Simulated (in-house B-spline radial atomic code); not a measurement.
# Cn⁺: excited configurations

Wanted: excitation energies of Cn⁺ as differences of total energies (ΔSCF).

The numbers are computed with in-house B-spline radial atomic code version 1 (scalar-relativistic (spin-free one-electron X2C) HSE06, spin-polarised, spherical density, exact exchange averaged over the configuration, Fermi nucleus, basis-set limit), except any that are marked as measured or tabulated.

### 1 What is computed

```
element       : copernicium (Z = 112)
charge        : +1
electrons     : 111
configuration : [Rn] 5f14 6d10 7s1
Hamiltonian   : scalar-relativistic (X2C)
nucleus       : Fermi, rms radius 6.072 fm
```

Outer shells as boxes (Hund's rule):

[Rn] 5f14 6d10 7s1
```
[Rn] core
5f [↑↓][↑↓][↑↓][↑↓][↑↓][↑↓][↑↓]
6d [↑↓][↑↓][↑↓][↑↓][↑↓]
7s [↑ ]
```

Where spins are not typed, each open shell is filled with up spins first.

The configuration is taken from the isoelectronic series, and need not be the lowest at this charge.

### 2 The base configuration

The run's settings:

```ini
Z = 112
electrons = 111.0
configuration = [Rn] 5f14 6d10 7s1
hamiltonian = x2c
method = hse06
spin_polarised = True
nucleus = fermi
rms_radius = 6.071585889341805
mass_number = 285
atomic_mass = 285.177227
speed_of_light = 137.035999084
exact_exchange = averaged over the configuration
```

Run with:

```console
$ python run_scf.py task.json out
```

task.json lists these runs, among others, and the program works through them in turn.

The program writes no log. Results of the run, from its result record (rounded, main fields):

```text
{
  "status": "converged",
  "scf [iteration, energy, orbital gradient]": [
    [1, -47016.8033543, 3.25],
    [2, -47023.123973, 0.376],
    [3, -47023.9434477, 0.121],
    [4, -47023.9888503, 0.051],
    [5, -47023.9930062, 0.0112],
    [6, -47023.9934905, 0.00306],
    [7, -47023.9936769, 0.001],
    [8, -47023.9937132, 0.000125],
    [9, -47023.9937139, 9.07e-06],
    [10, -47023.9937139, 3.6e-07]
  ],
  "energy [hartree]": {"total": -47023.9937139, "kinetic": 67111.5794699, "nuclear": -130279.081475, "coulomb": 16860.6742003, "exact_exchange": -173.95400814, "xc": -543.211900654},
  "orbitals [hartree, bohr; first row names the columns]": [
    ["name", "occ", "eps", "<r>", "<r^2>", "<1/r>", "r_max"],
    ["1s up", 1.0, -7028.2666, 0.0087504, 0.00011695, 233.98, 0.0041152],
    ["1s down", 1.0, -7028.2645, 0.0087504, 0.00011695, 233.98, 0.0041152],
    ["2s up", 1.0, -1431.2553, 0.039911, 0.0019687, 58.615, 0.034006],
    ["2s down", 1.0, -1431.2543, 0.039911, 0.0019687, 58.615, 0.034006],
    ["2p up", 3.0, -1094.7173, 0.040305, 0.0020215, 32.903, 0.030566],
    ["2p down", 3.0, -1094.717, 0.040305, 0.0020215, 32.903, 0.030566],
    ["3s up", 1.0, -384.65438, 0.10665, 0.01321, 19.544, 0.099501],
    ["3s down", 1.0, -384.65342, 0.10665, 0.01321, 19.544, 0.099501],
    ["3p up", 3.0, -294.47796, 0.11532, 0.015585, 12.911, 0.1068],
    ["3p down", 3.0, -294.47751, 0.11532, 0.015585, 12.911, 0.1068],
    ["3d up", 5.0, -232.16315, 0.10815, 0.01367, 11.079, 0.089299],
    ["3d down", 5.0, -232.16288, 0.10815, 0.01367, 11.079, 0.089299],
    ["4s up", 1.0, -110.40139, 0.22919, 0.059553, 8.0117, 0.22102],
    ["4s down", 1.0, -110.40017, 0.2292, 0.059554, 8.0116, 0.22103],
    ["4p up", 3.0, -80.995225, 0.25501, 0.074075, 5.8089, 0.24498],
    ["4p down", 3.0, -80.994509, 0.25501, 0.074075, 5.8089, 0.24498],
    ["4d up", 5.0, -57.579384, 0.26604, 0.081423, 5.0239, 0.24998],
    ["4d down", 5.0, -57.578787, 0.26604, 0.081423, 5.024, 0.24998],
    ["5s up", 1.0, -28.88261, 0.45474, 0.23149, 3.5842, 0.44109],
    ["5s down", 1.0, -28.880697, 0.45475, 0.2315, 3.5839, 0.44111],
    ["5p up", 3.0, -19.044207, 0.52115, 0.30496, 2.7272, 0.50057],
    ["5p down", 3.0, -19.043042, 0.52112, 0.30493, 2.7274, 0.50055],
    ["4f up", 7.0, -37.005103, 0.25293, 0.073721, 4.6262, 0.21057],
    ["4f down", 7.0, -37.004584, 0.25293, 0.07372, 4.6262, 0.21057],
    ["5d up", 5.0, -10.585184, 0.59316, 0.39851, 2.2741, 0.55502],
    ["5d down", 5.0, -10.5838, 0.59313, 0.39848, 2.2743, 0.55498],
    ["6s up", 1.0, -5.4555602, 0.93412, 0.97304, 1.5521, 0.87684],
    ["6s down", 1.0, -5.4508302, 0.93448, 0.97367, 1.551, 0.87722],
    ["6p up", 3.0, -2.7728133, 1.1609, 1.5113, 1.1456, 1.0551],
    ["6p down", 3.0, -2.7677296, 1.1577, 1.502, 1.1484, 1.0546],
    ["5f up", 7.0, -3.1269723, 0.71074, 0.5876, 1.8256, 0.61391],
    ["5f down", 7.0, -3.1255271, 0.71065, 0.58737, 1.8257, 0.61385],
    ["6d up", 5.0, -0.67929191, 1.7084, 3.3811, 0.75787, 1.3928],
    ["6d down", 5.0, -0.661827, 1.6961, 3.3327, 0.76413, 1.3853],
    ["7s up", 1.0, -0.68080566, 2.3562, 6.2445, 0.55181, 2.0546]
  ],
  "sum_r [bohr^k]": {"-1": 1265.811, "1": 58.63625, "2": 67.98511}
}
```

Run time: 3.8 s. Hardware: 1 thread, shared host.

### 3 Run with [Rn] 5f14 6d10 8s1

Settings: those of step 2 with these lines changed.

```diff
@@ -2,3 +2,3 @@
 electrons = 111.0
-configuration = [Rn] 5f14 6d10 7s1
+configuration = [Rn] 5f14 6d10 8s1
 hamiltonian = x2c
```

Result record:

```text
{
  "status": "converged",
  "scf [iteration, energy, orbital gradient]": [
    [1, -47016.2393903, 3.25],
    [2, -47022.6281858, 0.373],
    [3, -47023.411976, 0.122],
    [4, -47023.4557306, 0.0509],
    [5, -47023.4600733, 0.0108],
    [6, -47023.4605768, 0.00233],
    [7, -47023.4606346, 0.000684],
    [8, -47023.4606475, 9.97e-05],
    [9, -47023.4606478, 7.15e-06],
    [10, -47023.4606478, 1.06e-06]
  ],
  "energy [hartree]": {"total": -47023.4606478, "kinetic": 67110.0564278, "nuclear": -130257.023742, "coulomb": 16840.4670177, "exact_exchange": -173.912879405, "xc": -543.047471654},
  "orbitals [hartree, bohr; first row names the columns]": [
    ["name", "occ", "eps", "<r>"],
    ["1s up", 1.0, -7028.4537, 0.0087504],
    ["1s down", 1.0, -7028.4534, 0.0087504],
    ["2s up", 1.0, -1431.4377, 0.039911],
    ["2s down", 1.0, -1431.4376, 0.039911],
    ["2p up", 3.0, -1094.9, 0.040305],
    ["2p down", 3.0, -1094.9, 0.040305],
    ["3s up", 1.0, -384.83665, 0.10665],
    ["3s down", 1.0, -384.8365, 0.10665],
    ["3p up", 3.0, -294.66065, 0.11532],
    ["3p down", 3.0, -294.66057, 0.11532],
    ["3d up", 5.0, -232.34573, 0.10815],
    ["3d down", 5.0, -232.34568, 0.10815],
    ["4s up", 1.0, -110.58384, 0.2292],
    ["4s down", 1.0, -110.58365, 0.2292],
    ["4p up", 3.0, -81.178122, 0.25501],
    ["4p down", 3.0, -81.178003, 0.25501],
    ["4d up", 5.0, -57.762384, 0.26604],
    ["4d down", 5.0, -57.762278, 0.26604],
    ["5s up", 1.0, -29.064767, 0.45475],
    ["5s down", 1.0, -29.064453, 0.45475],
    ["5p up", 3.0, -19.226989, 0.52112],
    ["5p down", 3.0, -19.226784, 0.52111],
    ["4f up", 7.0, -37.188117, 0.25293],
    ["4f down", 7.0, -37.188028, 0.25293],
    ["5d up", 5.0, -10.767665, 0.59312],
    ["5d down", 5.0, -10.767433, 0.59312],
    ["6s up", 1.0, -5.6354325, 0.93467],
    ["6s down", 1.0, -5.6346763, 0.93471],
    ["6p up", 3.0, -2.9545443, 1.1581],
    ["6p down", 3.0, -2.9537484, 1.1579],
    ["5f up", 7.0, -3.3092754, 0.71074],
    ["5f down", 7.0, -3.309025, 0.71072],
    ["6d up", 5.0, -0.8437474, 1.6656],
    ["6d down", 5.0, -0.84205445, 1.6655],
    ["8s up", 1.0, -0.22492375, 5.757]
  ],
  "sum_r [bohr^k]": {"-1": 1265.61, "1": 61.66323, "2": 96.55188},
  "energy_minus_base [hartree]": 0.533066037
}
```

It took 3.6 s on 1 thread, shared host.

energy_minus_base is the energy less that of the reference run.

### 4 Run with [Rn] 5f13 6d10 7s2

Settings: those of step 3 with these lines changed.

```diff
@@ -2,3 +2,3 @@
 electrons = 111.0
-configuration = [Rn] 5f14 6d10 8s1
+configuration = [Rn] 5f13 6d10 7s2
 hamiltonian = x2c
```

Result record:

```text
{
  "status": "converged",
  "scf [iteration, energy, orbital gradient]": [
    [1, -47014.237825, 3.25],
    [2, -47020.8889226, 0.341],
    [3, -47021.4551845, 0.126],
    [4, -47021.500025, 0.051],
    [5, -47021.5044533, 0.0108],
    [6, -47021.5049951, 0.00221],
    [7, -47021.5050316, 0.00024],
    [8, -47021.5050324, 5.7e-05],
    [9, -47021.5050325, 7.68e-06],
    [10, -47021.5050325, 7.27e-08]
  ],
  "energy [hartree]": {"total": -47021.5050325, "kinetic": 67112.1269584, "nuclear": -130237.739356, "coulomb": 16820.4225085, "exact_exchange": -173.62952273, "xc": -542.685620741},
  "orbitals [hartree, bohr; first row names the columns]": [
    ["name", "occ", "eps", "<r>"],
    ["1s up", 1.0, -7028.6536, 0.0087504],
    ["1s down", 1.0, -7028.6536, 0.0087504],
    ["2s up", 1.0, -1431.6722, 0.039911],
    ["2s down", 1.0, -1431.6717, 0.039911],
    ["2p up", 3.0, -1095.1352, 0.040306],
    ["2p down", 3.0, -1095.1345, 0.040305],
    ["3s up", 1.0, -385.11007, 0.10665],
    ["3s down", 1.0, -385.09778, 0.10665],
    ["3p up", 3.0, -294.93468, 0.11533],
    ["3p down", 3.0, -294.92031, 0.11532],
    ["3d up", 5.0, -232.61902, 0.10815],
    ["3d down", 5.0, -232.60531, 0.10815],
    ["4s up", 1.0, -110.84352, 0.22918],
    ["4s down", 1.0, -110.83573, 0.22918],
    ["4p up", 3.0, -81.432744, 0.25499],
    ["4p down", 3.0, -81.426531, 0.25499],
    ["4d up", 5.0, -58.01621, 0.26601],
    ["4d down", 5.0, -58.008807, 0.26599],
    ["5s up", 1.0, -29.307126, 0.45445],
    ["5s down", 1.0, -29.27239, 0.45429],
    ["5p up", 3.0, -19.453197, 0.52036],
    ["5p down", 3.0, -19.408963, 0.5202],
    ["4f up", 7.0, -37.449028, 0.25287],
    ["4f down", 7.0, -37.434558, 0.25294],
    ["5d up", 5.0, -10.970491, 0.59105],
    ["5d down", 5.0, -10.916977, 0.59102],
    ["6s up", 1.0, -5.7111138, 0.9255],
    ["6s down", 1.0, -5.684377, 0.92668],
    ["6p up", 3.0, -2.9591157, 1.1415],
    ["6p down", 3.0, -2.9433329, 1.1436],
    ["5f up", 7.0, -3.4699438, 0.70177],
    ["5f down", 6.0, -3.4322278, 0.70252],
    ["6d up", 5.0, -0.76960556, 1.6304],
    ["6d down", 5.0, -0.76396612, 1.6357],
    ["7s up", 1.0, -0.71055815, 2.2933],
    ["7s down", 1.0, -0.70888203, 2.297]
  ],
  "sum_r [bohr^k]": {"-1": 1265.45, "1": 59.21149, "2": 69.62759},
  "energy_minus_base [hartree]": 2.48868136
}
```

Run time: 3.8 s. Hardware: 1 thread, shared host.

Radial density 4πr²n(r) and radial functions P(r) = rR(r):

```
r (bohr)      4πr²n  5f down  7s down
 0.00139      145.0   0.0000   0.0906
 0.00219      181.6   0.0000   0.0973
 0.00346      204.2   0.0000   0.0941
 0.00546      196.7   0.0001   0.0731
 0.00861      162.8   0.0004   0.0262
  0.0136      150.9   0.0018  -0.0442
  0.0214      205.3   0.0084  -0.1040
  0.0338      232.0   0.0353  -0.0799
  0.0533      182.4   0.1267   0.0636
  0.0841      231.3   0.3576   0.1407
   0.133      170.1   0.6928  -0.0852
   0.209      182.0   0.6696  -0.1524
   0.330      91.48  -0.2387   0.2417
   0.521      74.62  -1.2519  -0.0297
   0.823      36.07  -1.0922  -0.3808
    1.30      17.03  -0.3882   0.3386
    2.05      5.657  -0.0569   0.7780
    3.23     0.8103  -0.0029   0.4380
    5.10    0.02275   0.0000   0.0868
    8.04  4.430e-05   0.0000   0.0042
```

On the record's full grid the radial density has clear maxima near r = 0.0043, 0.027, 0.084, 0.21 bohr.

X-ray form factor of the spherical density:

| sinθ/λ (1/Å) | f (electrons) |
| --- | --- |
| 0 | 111.000 |
| 0.1 | 106.308 |
| 0.2 | 95.996 |
| 0.3 | 85.372 |
| 0.4 | 76.306 |
| 0.6 | 62.412 |
| 0.8 | 52.301 |
| 1 | 44.737 |
| 1.4 | 34.605 |
| 1.8 | 27.822 |
| 2.5 | 19.229 |
| 4 | 11.980 |
| 6 | 7.418 |

(Continued in part 2 of 2.)
